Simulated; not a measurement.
# B2FH5Si: harmonic frequencies at the relaxed geometry in Python

At which frequencies does B2FH5Si vibrate? Wanted for B2FH5Si: harmonic frequencies at the relaxed geometry. SMILES: B[SiH](B)F.

Program: an electronic-structure code, driven from Python. Level of theory: PBE0/6-31G*. These are calculated values, not measurements.

### Step 1. The structure

Bond lengths: B1–Si2 1.873 Å, Si2–B3 1.928 Å, Si2–F4 1.662 Å, B1–H5 1.231 Å, B1–H6 1.216 Å, Si2–H7 1.499 Å, B3–H8 1.150 Å, B3–H9 1.242 Å. Angles: B1–Si2–B3 108.7°, B1–Si2–F4 111.6°, B1–Si2–H7 109.4°, B3–Si2–F4 110.0°, B3–Si2–H7 109.9°, F4–Si2–H7 107.2°, Si2–B1–H5 119.6°, Si2–B1–H6 121.5°, H5–B1–H6 112.2°, Si2–B3–H8 120.9°, Si2–B3–H9 120.4°, H8–B3–H9 118.5°.

Input file b2fh5si.xyz:

```xyz
9

B    -0.82000    1.17530   -0.64750
Si    0.37020   -0.26210   -0.48970
B     0.22870   -0.98830    1.29020
F     0.05480   -1.44500   -1.61350
H    -1.10950    1.60420   -1.76440
H    -0.89320    2.03620    0.20770
H     1.76850    0.22060   -0.73490
H    -0.01200   -2.10050    1.45690
H     0.50090   -0.28670    2.27810
```

### Step 2. Script

Input file b2fh5si_freq.py:

```python
"""Harmonic frequencies of B2FH5Si at its relaxed geometry."""

import warnings

import dft as az
import numpy as np

warnings.simplefilter("ignore", az.DeckWarning)

mol = az.Crystal.molecule_from_extxyz("b2fh5si.xyz")

model = mol.calculation().basis(gaussian="6-31G*").functional("pbe0")
symbols = [site.symbol for site in mol.cartesian_sites]
start = np.array([site.position_ang for site in mol.cartesian_sites], dtype=float)
def progress(event):
    if event["event"] == "relax_step":
        row = event["data"]
        print(f"step {row['step']:3d}  E = {row['lagrangian_ev']:.6f} eV  largest force component {row['allowed_force_max_ev_ang']:.4f} eV/A")


data = model.relax(force_tolerance=0.003).session().plan().execute(on_event=progress).report
end = np.array(data["positions_ang"])

print("final positions (A) and the move of each atom")
for symbol, xyz, old in zip(symbols, end, start):
    print(f"{symbol:2s} {xyz[0]:10.5f} {xyz[1]:10.5f} {xyz[2]:10.5f}   {np.linalg.norm(xyz - old):7.4f}")

# same settings at the minimum
minimum = az.Crystal.molecule()
for symbol, place in zip(symbols, end):
    minimum = minimum.atom(symbol, place.tolist())
vibrating = (
    minimum.calculation()
    .basis(gaussian="6-31G*")
    .functional("pbe0")
    .phonons(temperatures=(298.15, 498.15, 100))
)
vib = vibrating.run(threads=1, backend="cpu").report["vibrations"]
sums = vib["harmonic_sums"]
modes = [m["omega_inv_cm"] for m in sums["modes_at_gamma"] if m["rigid_motion"] == "no"]
print("frequencies (1/cm):", " ".join(f"{w:.0f}" for w in modes))
print("imaginary modes:", sum(w < 0 for w in modes), " zero-point energy:", round(sums["zero_point_energy_ev"], 4), "eV")
print("T (K)   F_vib (eV)   S_vib (meV/K)   C_vib (meV/K)")
for row in zip(sums["temperatures_k"], sums["vibrational_free_energy_ev"], vib["entropy_ev_per_k"], vib["heat_capacity_ev_per_k"]):
    print(f"{row[0]:6.1f} {row[1]:11.4f} {1000 * row[2]:13.4f} {1000 * row[3]:15.4f}")
```

### Step 3. Launch

On the command line:

```console
$ python b2fh5si_freq.py
```

Output:

```text
step   1  E = -12018.647871 eV  largest force component 3.4340 eV/A
step   2  E = -12019.055810 eV  largest force component 1.3773 eV/A
step   3  E = -12019.180828 eV  largest force component 0.3141 eV/A
step   4  E = -12019.197976 eV  largest force component 0.0805 eV/A
step   5  E = -12019.201176 eV  largest force component 0.0957 eV/A
step   6  E = -12019.203035 eV  largest force component 0.0156 eV/A
step   7  E = -12019.203454 eV  largest force component 0.0739 eV/A
step   8  E = -12019.204246 eV  largest force component 0.0086 eV/A
step   9  E = -12019.204287 eV  largest force component 0.0073 eV/A
step  10  E = -12019.204294 eV  largest force component 0.0034 eV/A
step  11  E = -12019.204289 eV  largest force component 0.0098 eV/A
step  12  E = -12019.204297 eV  largest force component 0.0004 eV/A
final positions (A) and the move of each atom
B    -0.75098    1.30734   -0.71963    0.1655
Si    0.46954   -0.27405   -0.53200    0.1086
B     0.20887   -1.04037    1.30389    0.0574
F     0.27893   -1.37219   -1.71566    0.2569
H    -1.64643    1.36095   -1.51236    0.6411
H    -0.59857    2.23836    0.01987    0.4037
H     1.88102    0.22701   -0.61994    0.1610
H    -0.21402   -2.14183    1.50654    0.2121
H     0.46003   -0.35152    2.25221    0.0809
frequencies (1/cm): 116 176 191 212 272 496 589 592 654 678 827 908 915 928 1170 1181 2198 2620 2626 2714 2716
imaginary modes: 0  zero-point energy: 1.4121 eV
T (K)   F_vib (eV)   S_vib (meV/K)   C_vib (meV/K)
 298.1      1.3342        0.6220          0.7308
 398.1      1.2600        0.8595          0.9113
 498.1      1.1629        1.0789          1.0457
```

It took 2.4 min on 1 thread of Arm Neoverse V1, shared host; peak memory 0.22 GiB.

### Step 4. Run by run

From the records of these 2 runs:

| run | kind of run | energy from run 2 (eV) | SCF cycles in all | CPU time (s) |
| --- | --- | --- | --- | --- |
| 1 | relaxation | 0.0000 | 91 | 36 |
| 2 | phonons | 0.0000 | 338 | 110 |

### Step 5. The relaxation of run 1, step by step

The steps of the relaxation:

```
step  E - E(step 1) (eV)  largest force component (eV/Å)
   1              0.0000                          3.4340
   2             -0.4079                          1.3773
   3             -0.5330                          0.3141
   4             -0.5501                          0.0805
   5             -0.5533                          0.0957
   6             -0.5552                          0.0156
   7             -0.5556                          0.0739
   8             -0.5564                          0.0086
   9             -0.5564                          0.0073
  10             -0.5564                          0.0034
  11             -0.5564                          0.0098
  12             -0.5564                          0.0004
```

Step 1 is the start. Step 11 was tried and not accepted.

Before: Bond lengths: B1–Si2 1.873 Å, Si2–B3 1.928 Å, Si2–F4 1.662 Å, B1–H5 1.231 Å, B1–H6 1.216 Å, Si2–H7 1.499 Å, B3–H8 1.150 Å, B3–H9 1.242 Å. Angles: B1–Si2–B3 108.7°, B1–Si2–F4 111.6°, B1–Si2–H7 109.4°, B3–Si2–F4 110.0°, B3–Si2–H7 109.9°, F4–Si2–H7 107.2°, Si2–B1–H5 119.6°, Si2–B1–H6 121.5°, H5–B1–H6 112.2°, Si2–B3–H8 120.9°, Si2–B3–H9 120.4°, H8–B3–H9 118.5°.

After: Bond lengths: B1–Si2 2.006 Å, Si2–B3 2.006 Å, Si2–F4 1.626 Å, B1–H5 1.197 Å, B1–H6 1.199 Å, Si2–H7 1.500 Å, B3–H8 1.197 Å, B3–H9 1.199 Å. Angles: B1–Si2–B3 107.9°, B1–Si2–F4 113.1°, B1–Si2–H7 107.7°, B3–Si2–F4 113.1°, B3–Si2–H7 107.7°, F4–Si2–H7 107.0°, Si2–B1–H5 123.5°, Si2–B1–H6 118.5°, H5–B1–H6 118.0°, Si2–B3–H8 123.5°, Si2–B3–H9 118.5°, H8–B3–H9 118.0°.

### Step 6. Vibrations

Frequencies (cm⁻¹; negative: imaginary): 116, 176, 191, 212, 272, 496, 589, 592, 654, 678, 827, 908, 915, 928, 1170, 1181, 2198, 2620, 2626, 2714, 2716.

### Step 7. Summary of results

| quantity | value |
| --- | --- |
| runs compared | 2 |
| moves of the relaxation of run 1 | 10 |
| energy gained in run 1 | 0.556 eV |
| last largest force component of run 1 | 0.0004 eV/Å |
| highest frequency | 2716 cm⁻¹ |
| imaginary modes | 0 |
| zero-point energy | 1.412 eV |

What this shows: Run 1: The relaxation took 10 moves; the largest shift is 0.641 Å, of atom 5 (H). All frequencies are real, so the geometry is a minimum. The values are harmonic; measured fundamentals also hold anharmonic shifts, mostly downward for stretches. The frequencies are harmonic and unscaled, in a modest basis.
